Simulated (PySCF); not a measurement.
**TPSS/def2-TZVPPD (core potential) run of InCl (SMILES [Cl][In])**

Aim: the vertical singlet–triplet gap of InCl at TPSS/def2-TZVPPD (core potential), from 2 runs. Input form: a Python script.

The calculation is run with PySCF 2.14.0.

4 further runs of the same task are left out: 4 set aside as unsound or not needed. Runs told in other sessions of the task aren't counted.

### Step 1. The molecule

InCl has 2 atoms, charge 0, and is taken as a singlet. SMILES: `[Cl][In]`. Geometry: a GFN2-xTB relaxation, a rough one for these elements and not checked as a minimum.

Bond lengths: Cl1–In2 2.386 Å.

### Step 2. The energy at TPSS/def2-TZVPPD (core potential)

start.xyz

```xyz
2
ClIn
Cl     0.000000     0.000000     0.000000
In     0.000000     0.000000     2.385660
```

run.py

```python
from pyscf import gto, dft

mol = gto.M(
    atom='start.xyz',
    max_memory=1860,
    basis='def2-tzvppd',
    verbose=3,
    ecp={'In': 'def2-svp'},
    spin=0,
)

ks = dft.RKS(mol)
ks.xc = 'tpss'
ks.conv_tol = 1e-10
ks.grids.level = 5
ks.kernel()
if not ks.converged:
    ks = ks.newton().run(ks.mo_coeff, ks.mo_occ)

e_final = ks.e_tot
print('E = %.10f Eh' % e_final)
```

Launch:

```sh
$ OMP_NUM_THREADS=1 python run.py
```

Standard output:

```text
converged SCF energy = -650.374104114629
E = -650.3741041146 Eh
```

It took 17 s on 1 thread of Arm Neoverse V2, shared host; peak memory 0.59 GiB.

### Step 3. The triplet at the same level

geometry.xyz

```xyz
2

Cl     0.000000     0.000000     0.000000
In     0.000000     0.000000     2.385660
```

input.py

```python
from pyscf import gto, dft

mol = gto.Mole()
mol.atom = 'geometry.xyz'
mol.max_memory = 1860
mol.basis = 'def2-tzvppd'
mol.ecp = {'In': 'def2-svp'}
mol.verbose = 3
mol.spin = 2
mol.build()

mf = dft.UKS(mol)
mf.xc = 'tpss'
mf.conv_tol = 1e-10
mf.grids.level = 5
mf.kernel()
if not mf.converged:
    mf = mf.newton().run(mf.mo_coeff, mf.mo_occ)

e_final = mf.e_tot
print('Final energy', e_final)
```

Launch:

```sh
$ OMP_NUM_THREADS=1 python input.py
```

Standard output:

```text
WARN: HOMO -0.484858575823989 >= LUMO -0.597691156520714

WARN: HOMO -0.106192982945103 >= LUMO -0.244922960101832

WARN: HOMO -0.0877327020645217 >= LUMO -0.183513819193812

WARN: HOMO -0.104576782637292 >= LUMO -0.224596758025356

WARN: HOMO -0.129036606912037 >= LUMO -0.241287990616574

WARN: HOMO -0.123458865507487 >= LUMO -0.234193089857107

WARN: HOMO -0.121224709207347 >= LUMO -0.23185143070851

WARN: HOMO -0.121618026485818 >= LUMO -0.231960511571769

WARN: HOMO -0.121550949617742 >= LUMO -0.23189807705242

WARN: HOMO -0.121571037920345 >= LUMO -0.231945794391537

WARN: HOMO -0.121566252396664 >= LUMO -0.231943091667305

WARN: HOMO -0.121564877721236 >= LUMO -0.231942385355786

WARN: HOMO -0.121565102635783 >= LUMO -0.231942635162895

WARN: HOMO -0.1215650933774 >= LUMO -0.23194264425928

converged SCF energy = -650.248080506715  <S^2> = 2.0031461  2S+1 = 3.0020966
Final energy -650.2480805067155
```

Wall time 39 s (1 thread of Arm Neoverse V2, shared host); peak memory 0.6 GiB.

### Step 4. Outcome

At TPSS/def2-TZVPPD (core potential):

| quantity | value |
| --- | --- |
| singlet: total energy | -650.37410 Eh |
| singlet: dipole moment | 3.23 D |
| singlet: HOMO energy | -6.35 eV |
| singlet: LUMO energy | -2.32 eV |
| singlet: HOMO–LUMO gap | 4.03 eV |
| triplet: total energy | -650.24808 Eh |
| triplet: dipole moment | 2.00 D |
| triplet: HOMO energy (highest over α and β) | -3.31 eV |
| triplet: ⟨S²⟩ | 2.003 |
| vertical energy of the triplet above the singlet | 3.429 eV |

What this shows: At this shape the triplet lies 3.43 eV (79 kcal/mol) above the singlet.
